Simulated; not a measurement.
# ScTa: what a guessed cell relaxes into, part 2 of 2

Where does this trial cell of ScTa go when cell and atoms are let free?

DFT PBE, scalar-relativistic, plane waves, PAW.

## Step 4: Relaxation on the finer mesh

The end of the coarse run is made exact in the group found at a tolerance of 0.06 Å and reduced to its primitive cell.

input.yaml

```yaml
crystal:
  lattice:
    - [3.4325161295, 0.0, 0.0]
    - [0.0, 3.4325161295, 0.0]
    - [0.0, 0.0, 3.4325161295]
  atoms:
    - { symbol: Sc, position: [0.0, 0.0, 0.0] }
    - { symbol: Ta, position: [0.5, 0.5, 0.5] }
basis:
  ecutwfc: 420
kpoints:
  mp_grid: { grid: [16, 16, 16] }
hamiltonian:
  xc: pbe
scf:
  occupations: { method: gaussian, width: 0.1 }
output:
  forces: true
  stress: true
  eigenvalues: true
  write_density: true
  write_potential: true
  elf: true
  volumetric_format: npy
relax:
  adjacent_minimum: "off"
  f_tol: 0.01
  max_steps: 80
  cell: { stress_tol: 0.05 }
```

Launch:

```
dft run input.yaml --threads 1 --pin off --max-ram 2048MiB --backend cpu --events-out ev --progress --plain --runs-dir out
```

Log, cut to the lines that bear on the results:

```text
Warning: RAYON_NUM_THREADS=1 ignored (pool sized by the plan → 1); use --threads N
[...]
Pseudopotentials: kind: paw
Pseudopotential: Sc, paw, valence charge 11, recommended cutoff 420 eV (normal), Sc.paw
Pseudopotential: Ta, paw, valence charge 13, recommended cutoff 420 eV (normal), Ta.paw
Functional definition: PBE
[...]
Crystal: 2 atoms, lattice volume = 40.442 Å³
Basis set: ecut = 420 eV, 751 PW (Γ), exchange–correlation on 48×48×48 points (8 copies of the dense FFT grid, shifted against one another)
Bands: 16, of which v1, the nominal top of the filled ones, is band 12 counted from 1 (11 counted from 0)
Symmetry: 48 space group operations
Space group: Pm-3m (ITA 221), of the structure as read, at distance tolerance 3.4e-5 Å
k-points: 165 of 4096
[...]
SCF iter   1: F=—  HF=-12067.141632 eV  |F-HF|=—  |Δ(HF+E_count)|=         —  Δρ=2.16e-3  dr2=1.04e-3  ethr=1.77e-3  ⟨swp⟩=4.7  Hψ=11192  notcnv=0
[...]
  atom   2  Ta     0.00000000    -0.00000000     0.00000000
[...]
--- Stress (GPa, compression-positive) ---
       -0.002049       0.000000       0.000000
        0.000000      -0.002049       0.000000
        0.000000       0.000000      -0.002049
  P = ⅓ Tr σ = -0.0020 GPa (-0.020 kbar)
--- Band table (eV; the first three rows and the last of 165) ---
  k-point 0: bands = ["-53.5234", "-34.3786", "-19.9698", "-19.9698", "-19.9698", "-12.9844", "-12.9844", "-12.9844", "7.5252", "11.5511", "11.5511", "15.3606", "15.3606", "15.3606", "17.8325", "17.8325"]
[...]
--- Relaxed structure (3 steps of the walk, 2 accepted, 1 SCFs on fresh bases) ---
  F+E_penalty+E_count = -12067.14256856 eV   max|allowed force component| = 2.261e-29 eV/Å   (the final SCF, on the basis selected at the relaxed cell)
  cell:  # Å, volume = 40.3216 Å³
    - [3.429091909650095, 0.0, 0.0]
    - [0.0, 3.429091909650095, 0.0]
    - [0.0, 0.0, 3.429091909650095]
  atoms:
    - { symbol: Sc, position: [5.315655649049263e-49, 3.986741736786948e-49, 2.6578278245246317e-49] }
    - { symbol: Ta, position: [0.5, 0.5, 0.5] }
```

Run time: 13 s. Hardware: 1 thread of Intel Xeon 6975P-C (Granite Rapids), shared host; peak memory 0.47 GiB.

Relaxation path:

```csv
step,energy from step 1 (eV/cell),largest force component (eV/Å),pressure (GPa),volume (Å³)
1,0.0000,0.0000,-0.31,40.44
2,0.0000,0.0000,0.41,40.17
3,-0.0001,0.0000,0.00,40.32
4,-0.0001,0.0000,0.00,40.32
```

Step 1 is the start. Step 4 repeats the geometry before it on a plane-wave basis chosen anew for that cell, so its energy need not be comparable with the rows above. Step 2 was tried and not accepted.

|  | before | after | change |
| --- | --- | --- | --- |
| a (Å) | 3.433 | 3.429 | -0.1 % |
| b (Å) | 3.433 | 3.429 | -0.1 % |
| c (Å) | 3.433 | 3.429 | -0.1 % |
| volume (Å³/atom) | 20.22 | 20.16 | -0.3 % |
| shortest distance (Å) | 2.973 | 2.970 | -0.1 % |
| space group (0.01 Å) | Pm-3m | Pm-3m | same |

Forces and stress were held to the start's 48 operations: a distortion of lower symmetry was not tested.

Density in a lattice plane of the grid's cell (edges 3.43 and 3.43 Å, at 0.000 of the third edge), which holds Sc.

Ten even steps from ' ' (0.14 e/Å³) to '@' (7.44 e/Å³):
```
@@@@%%**==::                          ::==**%%@@
%%%%**++::..                          ..::++**%%
++++==--..                              ..--==++
::::::..                                  ..::::
..                                              
                                                
                                                
                                                
                                                
                                                
                                                
                                                
                                                
                                                
..                                              
::::::..                                  ..::::
++++==--..                              ..--==++
%%%%**++::..                          ..::++**%%
@@@@%%**==::                          ::==**%%@@
@@@@@@##==::..                      ..::==##@@@@
```
Columns run along the first of these edges and rows up along the second, over one cell in 24 and 20 even steps from the bottom left corner. Atoms in the plane (fractional): Sc at (0.00, 0.00).

ELF in the same plane.

Values, 12 rows by 12 columns:
```
0.35 0.58 0.73 0.34 0.09 0.27 0.43 0.27 0.09 0.34 0.73 0.58
0.75 0.73 0.54 0.17 0.14 0.38 0.51 0.38 0.14 0.17 0.54 0.73
0.42 0.34 0.17 0.14 0.30 0.50 0.57 0.50 0.30 0.14 0.17 0.34
0.08 0.09 0.14 0.30 0.48 0.55 0.57 0.55 0.48 0.30 0.14 0.09
0.22 0.27 0.38 0.50 0.55 0.54 0.53 0.54 0.55 0.50 0.38 0.27
0.39 0.43 0.51 0.57 0.57 0.53 0.51 0.53 0.57 0.57 0.51 0.43
0.22 0.27 0.38 0.50 0.55 0.54 0.53 0.54 0.55 0.50 0.38 0.27
0.08 0.09 0.14 0.30 0.48 0.55 0.57 0.55 0.48 0.30 0.14 0.09
0.42 0.34 0.17 0.14 0.30 0.50 0.57 0.50 0.30 0.14 0.17 0.34
0.75 0.73 0.54 0.17 0.14 0.38 0.51 0.38 0.14 0.17 0.54 0.73
0.35 0.58 0.73 0.34 0.09 0.27 0.43 0.27 0.09 0.34 0.73 0.58
0.00 0.35 0.75 0.42 0.08 0.22 0.39 0.22 0.08 0.42 0.75 0.35
```
Columns run along the first of these edges and rows up along the second, over one cell in 12 and 12 even steps from the bottom left corner. Atoms in the plane (fractional): Sc at (0.00, 0.00).

Both are smooth fields of the valence electrons: close to the nuclei they are not physical.

Maxima of ELF outside the ion cores: 0.58 between the atoms, 1.9 Å from Ta.

## Step 5: Variant: ecutwfc 51.4 Ry

Changes to input.yaml since step 4:

```diff
@@ -9,3 +9,3 @@
 basis:
-  ecutwfc: 420
+  ecutwfc: "51.4 Ry"
 kpoints:
@@ -18,8 +18,4 @@
   forces: true
+  eigenvalues: true
   stress: true
-  eigenvalues: true
-  write_density: true
-  write_potential: true
-  elf: true
-  volumetric_format: npy
 relax:
```

Launch:

```
dft run input.yaml --threads 1 --pin off --max-ram 2048MiB --backend cpu --events-out ev --progress --plain --runs-dir out
```

Log, cut to the lines that bear on the results:

```text
Warning: RAYON_NUM_THREADS=1 ignored (pool sized by the plan → 1); use --threads N
[...]
[... 4 set-up lines as earlier in the session ...]
[...]
Crystal: 2 atoms, lattice volume = 40.442 Å³
Basis set: ecut = 699.3326265218916 eV, 1743 PW (Γ), exchange–correlation on 60×60×60 points (8 copies of the dense FFT grid, shifted against one another)
Bands: 16, of which v1, the nominal top of the filled ones, is band 12 counted from 1 (11 counted from 0)
[... 2 set-up lines as earlier in the session ...]
k-points: 165 of 4096
[...]
  atom   2  Ta    -0.00000000     0.00000000     0.00000000
[...]
--- Stress (GPa, compression-positive) ---
       -0.001548       0.000000       0.000000
        0.000000      -0.001548       0.000000
        0.000000       0.000000      -0.001548
  P = ⅓ Tr σ = -0.0015 GPa (-0.015 kbar)
--- Band table (eV; the first three rows and the last of 165) ---
  k-point 0: bands = ["-53.5232", "-34.3786", "-19.9694", "-19.9694", "-19.9694", "-12.9840", "-12.9840", "-12.9840", "7.5253", "11.5513", "11.5513", "15.3610", "15.3610", "15.3610", "17.8329", "17.8329"]
[...]
--- Relaxed structure (3 steps of the walk, 2 accepted, 1 SCFs on fresh bases) ---
  F+E_penalty+E_count = -12067.14426723 eV   max|allowed force component| = 2.104e-30 eV/Å   (the final SCF, on the basis selected at the relaxed cell)
  cell:  # Å, volume = 40.3203 Å³
    - [3.429055709877413, 1.2839532962581572e-34, 0.0]
    - [9.62964972193618e-35, 3.429055709877413, 0.0]
    - [-3.209883240645393e-35, 0.0, 3.429055709877413]
  atoms:
    - { symbol: Sc, position: [-3.720958954334484e-47, 0.0, 0.0] }
    - { symbol: Ta, position: [0.5, 0.5, 0.5] }
```

Wall time 25 s (1 thread of Intel Xeon 6975P-C (Granite Rapids), shared host); peak memory 0.56 GiB.

| run | ending | energy change | pressure (GPa) | gap (eV) | force (eV/Å) | cycles | time |
| --- | --- | --- | --- | --- | --- | --- | --- |
| step 4 | converged | 0 | 0.0 | 0.00 | 0.00 | - | 13 s |
| variant | converged | -0.8 meV/atom | 0.0 | 0.00 | 0.00 | - | 25 s |

Changing the cutoff moves the energy by -0.8 meV/atom. More plane waves (699.333 against 420 eV) lower the energy, so the reference carries about that much basis error.

## Step 6: Outcome

What follows sums up all 2 parts. Changes of volume or cell count from the first structure of part 1.

```
                              quantity                                                                      value
symmetry at the end (tolerance 0.05 Å)                                                space group Pm-3m (No. 221)
                     conventional cell  a = 3.429 Å, b = 3.429 Å, c = 3.429 Å, α = 90.00°, β = 90.00°, γ = 90.00°
                                volume                                                              20.16 Å³/atom
              energy over the elements                                                              +0.46 eV/atom
                       gap on the mesh                                                               none (metal)
```

The space group Pm-3m (No. 221) is kept, and the volume per atom grows by 17.5 % from the first guess. The formation energy is positive, so the separate elements lie lower. No finished test with a distortion of lower symmetry is shown, so the end may be a saddle point. The runs treat Ta without spin-orbit coupling.
